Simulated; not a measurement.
# SrHgIr3: a trial structure relaxed, part 4 of 4

Where does SrHgIr3 go from the start given, cubic perovskite type (Pm-3m, No. 221)?

DFT PBE, scalar-relativistic, plane waves, PAW.

## (9) A first look at the start (the lower structure)

File input.yaml:

```yaml
crystal:
  lattice:
    - [4.6580744069, 0.0, 0.0]
    - [0.0, 4.3307510948, 0.0]
    - [-0.0472358618, 0.0, 5.4862992268]
  atoms:
    - { symbol: Sr, position: [0.9941847904, 0.5, 0.8894232486] }
    - { symbol: Hg, position: [0.4669339575, 0.0, 0.6985138688] }
    - { symbol: Ir, position: [0.430727339, 0.0, 0.188098734] }
    - { symbol: Ir, position: [0.9457562066, 0.0, 0.3524740248] }
    - { symbol: Ir, position: [0.6623977064, 0.5, 0.3714901239] }
basis:
  ecutwfc: 420
kpoints:
  mp_grid: { grid: [4, 4, 4] }
hamiltonian:
  xc: pbe
scf:
  occupations: { method: gaussian, width: 0.1 }
  lower_state_search: "off"
output:
  forces: true
  stress: true
  eigenvalues: true
```

Run with:

```
dft run input.yaml --threads 1 --pin off --max-ram 2560MiB --backend cpu --events-out ev --progress --plain --runs-dir out
```

Output, shortened:

```text
[...]
SCF converged after 8 iterations
Free energy (F): -53163.425140 eV
[...]
E sigma→0 (E₀):  -53163.408481 eV
Entropy (-TS):   -0.033318 eV (-6.664 meV/atom)
Fermi energy:    15.061699 eV
[...]
--- Forces (eV/Å), atoms counted from 1 ---
  atom   1  Sr     0.01065502     0.00000000    -0.00643438
  atom   2  Hg    -0.02072597    -0.00000000     0.00789121
  atom   3  Ir    -0.00612880    -0.00000000    -0.19684751
  atom   4  Ir     0.04525880     0.00000000     0.13914811
  atom   5  Ir    -0.02905397    -0.00000000     0.05619415
[...]
--- Stress (GPa, compression-positive) ---
        0.206229      -0.000000      -0.021548
       -0.000000       0.044497      -0.000000
       -0.021548      -0.000000       0.120781
  P = ⅓ Tr σ = 0.1238 GPa (1.238 kbar)
--- Band table (eV; the first three rows and the last of 30) ---
[...]
```

Run time: 5.9 s. Hardware: 1 thread of Intel Xeon 6975P-C (Granite Rapids), shared host; peak memory 0.46 GiB.

The probe gives pressure 0.1 GPa, largest force 0.20 eV/Å, gap on this mesh none (metal). By this gap the next run takes a mesh of 8×10×8.

## (10) The relaxation (the lower structure)

input.yaml: that of step 9 with these lines changed.

```diff
@@ -14,3 +14,3 @@
 kpoints:
-  mp_grid: { grid: [4, 4, 4] }
+  mp_grid: { grid: [8, 10, 8] }
 hamiltonian:
@@ -19,3 +19,2 @@
   occupations: { method: gaussian, width: 0.1 }
-  lower_state_search: "off"
 output:
@@ -24 +23,6 @@
   eigenvalues: true
+relax:
+  adjacent_minimum: "off"
+  f_tol: 0.01
+  max_steps: 80
+  cell: { stress_tol: 0.05 }
```

Run with:

```
dft run input.yaml --threads 1 --pin off --max-ram 2560MiB --backend cpu --events-out ev --progress --plain --runs-dir out
```

Output:

```text
Warning: RAYON_NUM_THREADS=1 ignored (pool sized by the plan → 1); use --threads N
[... 10 set-up lines as earlier in the session ...]
Crystal: 5 atoms, lattice volume = 110.675 Å³
Basis set: ecut = 420 eV, 2147 PW (Γ), exchange–correlation on 64×60×80 points (8 copies of the dense FFT grid, shifted against one another)
Bands: 49, of which v1, the nominal top of the filled ones, is band 41 counted from 1 (40 counted from 0)
Symmetry: 2 space group operations
Space group: Pm (ITA 6), of the structure as read, at distance tolerance 4.8e-5 Å
k-points: 204 of 640 (time reversal used)
[... 10 set-up lines as earlier in the session ...]
SCF iter   1: F=—  HF=-53163.441802 eV  |F-HF|=—  |Δ(HF+E_count)|=         —  Δρ=7.30e-3  dr2=3.42e-2  ethr=1.77e-3  ⟨swp⟩=7.2  Hψ=40088  notcnv=0  defer=11
preconditioner: auto → Kerker (q_TF=auto, 2.590 Å⁻¹)  [metal: Δε(μ)=0.016 eV  Ē_g=8.548 eV  σ=0.100 eV  W_gap=0.09  n_scr=28 (ndim 8)  ℏωp=24.2 eV  f_vac=0.006  D(μ)=3.41/eV (n_scr^D=28)]
SCF iter   2: F=—  HF=-53163.449463 eV  |F-HF|=—  |Δ(HF+E_count)|=   7.66e-3  Δρ=4.08e-3  dr2=1.08e-2  ethr=4.23e-5  ⟨swp⟩=2.1  Hψ=15515  notcnv=0  defer=13
SCF iter   3: F=—  HF=-53163.448825 eV  |F-HF|=—  |Δ(HF+E_count)|=   6.38e-4  Δρ=1.32e-3  dr2=1.76e-3  ethr=1.33e-5  ⟨swp⟩=2.3  Hψ=14765  notcnv=0  defer=13
SCF iter   4: F=—  HF=-53163.448875 eV  |F-HF|=—  |Δ(HF+E_count)|=   5.03e-5  Δρ=3.00e-4  dr2=1.92e-4  ethr=2.17e-6  ⟨swp⟩=2.1  Hψ=11835  notcnv=0  defer=13
SCF iter   5: F=—  HF=-53163.448874 eV  |F-HF|=—  |Δ(HF+E_count)|=   8.91e-7  Δρ=9.39e-5  dr2=1.86e-5  ethr=2.37e-7  ⟨swp⟩=2.1  Hψ=13870  notcnv=0  defer=13
SCF iter   6: F=—  HF=-53163.448838 eV  |F-HF|=—  |Δ(HF+E_count)|=   3.57e-5  Δρ=2.92e-5  dr2=2.05e-6  ethr=2.29e-8  ⟨swp⟩=2.0  Hψ=14163  notcnv=0  defer=13
SCF iter   7: F=—  HF=-53163.448838 eV  |F-HF|=—  |Δ(HF+E_count)|=   3.21e-8  Δρ=1.10e-5  dr2=3.07e-7  ethr=2.53e-9  ⟨swp⟩=2.0  Hψ=14011  notcnv=0  defer=13
SCF iter   8: F=-53163.448838 eV  HF=-53163.448838 eV  |F-HF|=2.92e-8  |Δ(HF+E_count)|=   4.05e-9  Δρ=4.43e-6  dr2=5.22e-8  ethr=1.23e-10  ⟨swp⟩=9.5  Hψ=39195  notcnv=0
SCF 1 converged in 8 iterations: F = -53163.448838 eV  dr2 = 5.22e-8
relax step   1: F+E_penalty+E_count = -53163.44883840 eV  Δ(F+E_penalty+E_count) = +0.000e0 eV  max|allowed force component| = 5.073e-2 eV/Å  Δτ_max = 0.0000 Å  P = +0.048 GPa  Ω = 110.675 Å³  (8 SCF iters, dr2 threshold 1.00e-7 eV, accepted)
Crystal: 5 atoms, lattice volume = 110.658 Å³
[... 2 set-up lines as earlier in the session ...]
iter 1 solved again at ethr=9.03e-7 eV; its pass at ethr=3.10e-3 eV (dr2=7.32e-4 eV) is discarded
SCF iter   1: F=—  HF=-53163.449284 eV  |F-HF|=—  |Δ(HF+E_count)|=         —  Δρ=6.85e-4  dr2=6.63e-4  ethr=9.03e-7  ⟨swp⟩=2.6  Hψ=41151  notcnv=0
preconditioner: auto → Kerker (q_TF=auto, 2.590 Å⁻¹)  [metal: Δε(μ)=0.006 eV  Ē_g=8.553 eV  σ=0.100 eV  W_gap=0.03  n_scr=28 (ndim 8)  ℏωp=24.2 eV  f_vac=0.005  D(μ)=3.58/eV (n_scr^D=28)]
SCF iter   2: F=—  HF=-53163.449210 eV  |F-HF|=—  |Δ(HF+E_count)|=   7.40e-5  Δρ=3.73e-4  dr2=2.54e-4  ethr=8.18e-7  ⟨swp⟩=1.0  Hψ=9996  notcnv=0
SCF iter   3: F=—  HF=-53163.449165 eV  |F-HF|=—  |Δ(HF+E_count)|=   4.49e-5  Δρ=6.46e-5  dr2=1.93e-5  ethr=3.13e-7  ⟨swp⟩=1.1  Hψ=10215  notcnv=0
SCF iter   4: F=—  HF=-53163.449114 eV  |F-HF|=—  |Δ(HF+E_count)|=   5.14e-5  Δρ=2.73e-5  dr2=1.98e-6  ethr=2.39e-8  ⟨swp⟩=2.0  Hψ=12010  notcnv=0
SCF iter   5: F=—  HF=-53163.449113 eV  |F-HF|=—  |Δ(HF+E_count)|=   3.70e-7  Δρ=1.09e-5  dr2=1.93e-7  ethr=2.44e-9  ⟨swp⟩=2.0  Hψ=13458  notcnv=0
SCF iter   6: F=-53163.449113 eV  HF=-53163.449113 eV  |F-HF|=5.30e-9  |Δ(HF+E_count)|=   2.78e-9  Δρ=3.79e-6  dr2=3.11e-8  ethr=1.99e-10  ⟨swp⟩=5.1  Hψ=35579  notcnv=0
SCF 2 converged in 6 iterations: F = -53163.449113 eV  dr2 = 3.11e-8
relax step   2: F+E_penalty+E_count = -53163.44911347 eV  Δ(F+E_penalty+E_count) = -2.751e-4 eV  max|allowed force component| = 4.210e-2 eV/Å  Δτ_max = 0.0074 Å  P = -0.076 GPa  Ω = 110.658 Å³  energy of the carried Pulay correction = +4.942e-6 eV  (6 SCF iters, dr2 threshold 1.61e-7 eV, accepted)
Crystal: 5 atoms, lattice volume = 110.643 Å³
iter 1 solved again at ethr=6.79e-8 eV; its pass at ethr=3.10e-3 eV (dr2=5.50e-5 eV) is discarded
SCF iter   1: F=—  HF=-53163.449266 eV  |F-HF|=—  |Δ(HF+E_count)|=         —  Δρ=1.92e-4  dr2=5.42e-5  ethr=6.79e-8  ⟨swp⟩=3.0  Hψ=42602  notcnv=0
preconditioner: auto → Kerker (q_TF=auto, 2.590 Å⁻¹)  [metal: Δε(μ)=0.003 eV  Ē_g=8.554 eV  σ=0.100 eV  W_gap=0.02  n_scr=28 (ndim 8)  ℏωp=24.2 eV  f_vac=0.005  D(μ)=3.56/eV (n_scr^D=28)]
SCF iter   2: F=—  HF=-53163.449215 eV  |F-HF|=—  |Δ(HF+E_count)|=   5.15e-5  Δρ=1.06e-4  dr2=2.17e-5  ethr=6.69e-8  ⟨swp⟩=1.0  Hψ=9996  notcnv=0
SCF iter   3: F=—  HF=-53163.449210 eV  |F-HF|=—  |Δ(HF+E_count)|=   4.67e-6  Δρ=1.99e-5  dr2=1.54e-6  ethr=2.68e-8  ⟨swp⟩=2.1  Hψ=13755  notcnv=0
iter 4 did not close the SCF: its close was put off for the readings that it lacked (scf_convergence_deferred on its scf_iter line)
SCF iter   4: F=-53163.449210 eV  HF=-53163.449210 eV  |F-HF|=2.20e-8  |Δ(HF+E_count)|=   3.39e-7  Δρ=7.30e-6  dr2=9.30e-8  ethr=1.90e-9  ⟨swp⟩=2.1  Hψ=14285  notcnv=0
iter 5 did not close the SCF: its close was put off for the readings that it lacked (scf_convergence_deferred on its scf_iter line)
SCF iter   5: F=-53163.449210 eV  HF=-53163.449210 eV  |F-HF|=8.00e-10  |Δ(HF+E_count)|=   7.15e-9  Δρ=1.95e-6  dr2=7.13e-9  ethr=1.15e-10  ⟨swp⟩=2.0  Hψ=14382  notcnv=0
SCF iter   6: F=-53163.449210 eV  HF=-53163.449210 eV  |F-HF|=5.09e-11  |Δ(HF+E_count)|=   2.23e-9  Δρ=6.91e-7  dr2=7.80e-10  ethr=8.81e-12  ⟨swp⟩=2.0  Hψ=29625  notcnv=0
SCF 3 converged in 6 iterations: F = -53163.449210 eV  dr2 = 7.80e-10
relax step   3: F+E_penalty+E_count = -53163.44920976 eV  Δ(F+E_penalty+E_count) = -9.629e-5 eV  max|allowed force component| = 3.921e-3 eV/Å  Δτ_max = 0.0020 Å  P = -0.004 GPa  Ω = 110.643 Å³  energy of the carried Pulay correction = +9.069e-6 eV  (6 SCF iters, dr2 threshold 1.11e-7 eV, accepted)
[... 1 set-up line as earlier in the session ...]
iter 1 solved again at ethr=1.15e-5 eV; its pass at ethr=3.10e-3 eV (dr2=9.29e-3 eV) is discarded
SCF iter   1: F=—  HF=-53163.449146 eV  |F-HF|=—  |Δ(HF+E_count)|=         —  Δρ=6.31e-5  dr2=3.63e-7  ethr=1.15e-5  ⟨swp⟩=2.9  Hψ=58719  notcnv=0
eigensolver tolerance schedule: the retry pair's looser diagonalisation over-reported the residual by 25608.57 of it (diagonalisation noise at an unbounded share of the residual, at the tolerance the schedule requests for it); recorded, not acted on — ethr = c·dr2/N_el stays at c = 1.0e-1
SCF iter   2: F=—  HF=-53163.449178 eV  |F-HF|=—  |Δ(HF+E_count)|=   3.17e-5  Δρ=3.18e-5  dr2=5.49e-8  ethr=4.48e-10  ⟨swp⟩=3.8  Hψ=29762  notcnv=0
SCF iter   3: F=—  HF=-53163.449184 eV  |F-HF|=—  |Δ(HF+E_count)|=   6.73e-6  Δρ=1.75e-5  dr2=1.94e-8  ethr=6.78e-11  ⟨swp⟩=1.1  Hψ=10007  notcnv=0
SCF iter   4: F=—  HF=-53163.449187 eV  |F-HF|=—  |Δ(HF+E_count)|=   2.88e-6  Δρ=6.97e-7  dr2=9.40e-10  ethr=2.39e-11  ⟨swp⟩=2.0  Hψ=11061  notcnv=0
SCF iter   5: F=—  HF=-53163.449187 eV  |F-HF|=—  |Δ(HF+E_count)|=  7.28e-10  Δρ=4.41e-7  dr2=3.68e-10  ethr=1.16e-12  ⟨swp⟩=1.7  Hψ=10903  notcnv=0
SCF iter   6: F=—  HF=-53163.449187 eV  |F-HF|=—  |Δ(HF+E_count)|=  4.37e-11  Δρ=2.18e-7  dr2=5.17e-11  ethr=1.00e-12  ⟨swp⟩=1.0  Hψ=10003  notcnv=0
SCF iter   7: F=-53163.449187 eV  HF=-53163.449187 eV  |F-HF|=0.00e0  |Δ(HF+E_count)|=  2.18e-11  Δρ=8.21e-8  dr2=9.30e-12  ethr=1.00e-12  ⟨swp⟩=4.5  Hψ=30596  notcnv=0
SCF 4 converged in 7 iterations: F = -53163.449187 eV  dr2 = 9.30e-12
relax step   4: F+E_penalty+E_count = -53163.44918723 eV  Δ(F+E_penalty+E_count) = +2.253e-5 eV  max|allowed force component| = 3.915e-3 eV/Å  Δτ_max = 0.0000 Å  P = -0.004 GPa  Ω = 110.643 Å³  stress off target by 2.18e-2 GPa  SCF on the basis re-selected at this cell (its energy is not comparable with the rows above)  (7 SCF iters)
basis re-selected at this cell: Δ(F+E_penalty+E_count) = +2.253e-5 eV, ΔP = +0.000 GPa vs the last step (what re-selecting the basis moved, of the pressure what is left beyond the Pulay correction that the steps carried, after the strain that the cell walked since its last selection, with what the two solves' SCF thresholds leave and, on support functions, any second-order correction that the steps lacked; it is no measure of the basis error at this ecutwfc). This SCF's stress stands 2.18e-2 GPa from its target on what of the cell is left free (relax.cell.stress_tol is 5.00e-2 GPa) and its largest allowed force component is 3.92e-3 eV/Å (relax.f_tol is 1.00e-2 eV/Å): within both
SCF converged after 7 iterations
Free energy (F): -53163.449187 eV
Harris-Foulkes:  -53163.449187 eV  (|F-HF|=0.00e0)
Internal energy: -53163.431383 eV  (E = F + TS)
E sigma→0 (E₀):  -53163.440285 eV
Entropy (-TS):   -0.017804 eV (-3.561 meV/atom)
Fermi energy:    15.037592 eV
--- Per-component energies (eV) ---
  E_band       = -1173.405057
  E_kinetic    = 2713.509207
  E_local      = -9373.508065  (includes V_loc(G=0)·N_el)
  E_nonlocal   = 495.142276
  E_hartree    = 3745.165367
  E_xc         = -1195.256086
  E_vxc        = -1321.259466  (∫ρ·V_xc dr)
  E_paw        = -40309.145360  (= ΣΔE_a)
  E_vpaw       = -1177.621037  (= ΣTr[D̂ρ^β])
  E_aug_tail   = 0.001122  (compensation charges beyond the density's cutoff)
  E_ewald      = -9239.339843
  E_smearing   = -0.017804  (= −TS)
  E_closure    = 0.000000  (closes the sum)
  Σ components = -53163.449187   (vs F -53163.449187, Δ=0.00e0)
--- Forces (eV/Å), atoms counted from 1 ---
  atom   1  Sr    -0.00111998     0.00000000     0.00263898
  atom   2  Hg    -0.00278375    -0.00000000    -0.00044644
  atom   3  Ir     0.00391521     0.00000000    -0.00009227
  atom   4  Ir    -0.00174599     0.00000000    -0.00241180
  atom   5  Ir     0.00173441    -0.00000000     0.00031093
  max |Σ_I F_I| component: 6.03e-7 eV/Å
--- Stress (GPa, compression-positive) ---
       -0.006613      -0.000000      -0.009842
       -0.000000       0.010003      -0.000000
       -0.009842      -0.000000      -0.015388
  P = ⅓ Tr σ = -0.0040 GPa (-0.040 kbar)
--- Band table (eV; the first three rows and the last of 204) ---
  k-point 0: bands = ["-100.2849", "-77.2047", "-77.1176", "-76.8341", "-48.7299", "-48.7120", "-48.7057", "-34.6918", "-34.3792", "-34.0706", "-33.8800", "-33.8793", "-33.7920", "-33.6762", "-33.5707", "-33.5474", "-19.9190", "-2.0289", "-1.9605", "-1.9429", "6.1119", "7.4154", "7.5392", "7.6211", "7.6422", "7.8112", "10.0693", "10.2989", "10.4014", "11.1254", "11.3993", "11.7628", "12.1119", "12.2180", "12.3965", "13.3920", "13.6502", "13.9746", "14.3588", "14.4545", "14.4947", "15.8985", "16.4899", "17.0586", "17.1940", "18.6164", "19.1587", "20.1930", "20.2521"]
  k-point 1: bands = ["-100.2849", "-77.2047", "-77.1176", "-76.8341", "-48.7298", "-48.7120", "-48.7057", "-34.6918", "-34.3792", "-34.0708", "-33.8801", "-33.8794", "-33.7920", "-33.6762", "-33.5707", "-33.5474", "-19.9189", "-2.0291", "-1.9608", "-1.9464", "6.2087", "7.4350", "7.5547", "7.6295", "7.6719", "7.8148", "10.0080", "10.2849", "10.3940", "11.1337", "11.3698", "11.7620", "12.0699", "12.2104", "12.3422", "13.3852", "13.6168", "13.9803", "14.0281", "14.3514", "14.4781", "15.8905", "16.8743", "17.0982", "17.3211", "18.4011", "19.2823", "20.2254", "20.3505"]
  k-point 2: bands = ["-100.2849", "-77.2047", "-77.1176", "-76.8341", "-48.7297", "-48.7120", "-48.7057", "-34.6918", "-34.3792", "-34.0716", "-33.8801", "-33.8794", "-33.7920", "-33.6762", "-33.5708", "-33.5474", "-19.9187", "-2.0297", "-1.9617", "-1.9544", "6.4717", "7.4907", "7.5914", "7.6433", "7.7452", "7.8259", "9.7945", "10.2772", "10.3742", "11.1517", "11.3039", "11.7478", "11.9709", "12.1474", "12.2639", "13.1740", "13.4988", "13.5543", "13.9926", "14.3123", "14.5223", "15.8723", "17.1702", "17.2619", "17.6798", "18.1739", "19.4520", "20.2226", "20.5567"]
  k-point 203: bands = ["-100.2849", "-77.1853", "-77.1343", "-76.8371", "-48.7296", "-48.7120", "-48.7059", "-34.5578", "-34.2939", "-34.1268", "-33.9751", "-33.9116", "-33.8826", "-33.7283", "-33.5446", "-33.4769", "-19.9124", "-2.0691", "-2.0639", "-1.9405", "7.4528", "7.4531", "7.6482", "7.7662", "7.9013", "8.9764", "9.5009", "9.9755", "10.1284", "11.0626", "11.0764", "11.3474", "12.0651", "12.0868", "12.5265", "12.5605", "13.0786", "13.6869", "14.0740", "14.1396", "15.3474", "15.7545", "16.6862", "16.8055", "16.8929", "16.9954", "17.2078", "20.3841", "20.6560"]
--- Relaxed structure (3 steps of the walk, 3 accepted, 1 SCFs on fresh bases) ---
  F+E_penalty+E_count = -53163.44918723 eV   max|allowed force component| = 3.915e-3 eV/Å   (the final SCF, on the basis selected at the relaxed cell)
  cell:  # Å, volume = 110.6432 Å³
    - [4.651706551948313, -4.2679057744268444e-19, -0.0019220938855361116]
    - [-3.967999647606133e-19, 4.327342941932567, 1.7985836311395245e-18]
    - [-0.04943513776399457, 2.2828167578192654e-18, 5.49658011949987]
  atoms:
    - { symbol: Sr, position: [0.9936898905820946, 0.5, 0.8899002028142403] }
    - { symbol: Hg, position: [0.4665220050018867, -1.3651726996382543e-19, 0.6980285455440932] }
    - { symbol: Ir, position: [0.43122181919065183, -2.6570190257958394e-19, 0.1871541552482075] }
    - { symbol: Ir, position: [0.9463296483969683, 1.6907566061100621e-19, 0.3530750941747689] }
    - { symbol: Ir, position: [0.6622366367283985, 0.5, 0.37184200231868986] }
```

Run time: 3.2 min. Hardware: 1 thread of Intel Xeon 6975P-C (Granite Rapids), shared host; peak memory 1 GiB.

Relaxation path:

| step | energy from step 1 (eV/cell) | largest force component (eV/Å) | pressure (GPa) | volume (Å³) |
| --- | --- | --- | --- | --- |
| 1 | 0.0000 | 0.0507 | 0.05 | 110.67 |
| 2 | -0.0003 | 0.0421 | -0.08 | 110.66 |
| 3 | -0.0004 | 0.0039 | 0.00 | 110.64 |
| 4 | -0.0003 | 0.0039 | 0.00 | 110.64 |

Step 1 is the start. Step 4 repeats the geometry before it on a plane-wave basis chosen anew for that cell, so its energy need not be comparable with the rows above.

|  | before | after | change |
| --- | --- | --- | --- |
| a (Å) | 4.658 | 4.652 | -0.1 % |
| b (Å) | 4.331 | 4.327 | -0.1 % |
| c (Å) | 5.487 | 5.497 | +0.2 % |
| β (°) | 90.49 | 90.54 | +0.1 % |
| volume (Å³/atom) | 22.13 | 22.13 | 0.0 % |
| shortest distance (Å) | 2.440 | 2.441 | +0.1 % |
| space group (0.01 Å) | Pm | Pm | same |

Forces and stress were held to the start's 2 operations: a distortion of lower symmetry was not tested.

## (11) What came out

The summary covers parts 1 to 4.

Formation energies count from the elements, computed with the same settings in runs not shown here.

Rows marked E are candidates relaxed earlier by the same steps.

```
candidate                                   start  space group at the end  atoms  volume (Å³/atom)  energy above the lowest (meV/atom)  gap on the mesh (eV)  formation energy (eV/atom)
       A'                      from a rattle test                      Pm      5             22.13                                 0.0                  0.00                      +0.032
        A  cubic perovskite type (Pm-3m, No. 221)                   Pm-3m      5             25.11                              1465.6                  0.00                      +1.498
       E1           BaTiO3 type (P4/mmm, No. 123)                   Pm-3m      5             24.50                              2579.7                  0.00                      +2.612
```

The lowest is A', in Pm; A follows 1466 meV/atom higher. The ranking holds among these candidates alone. The lowest formation energy here, +0.03 eV/atom, is positive, so the elements lie lower than the structures tried; another structure of the compound can lie lower. The runs treat Hg, Ir without spin-orbit coupling.
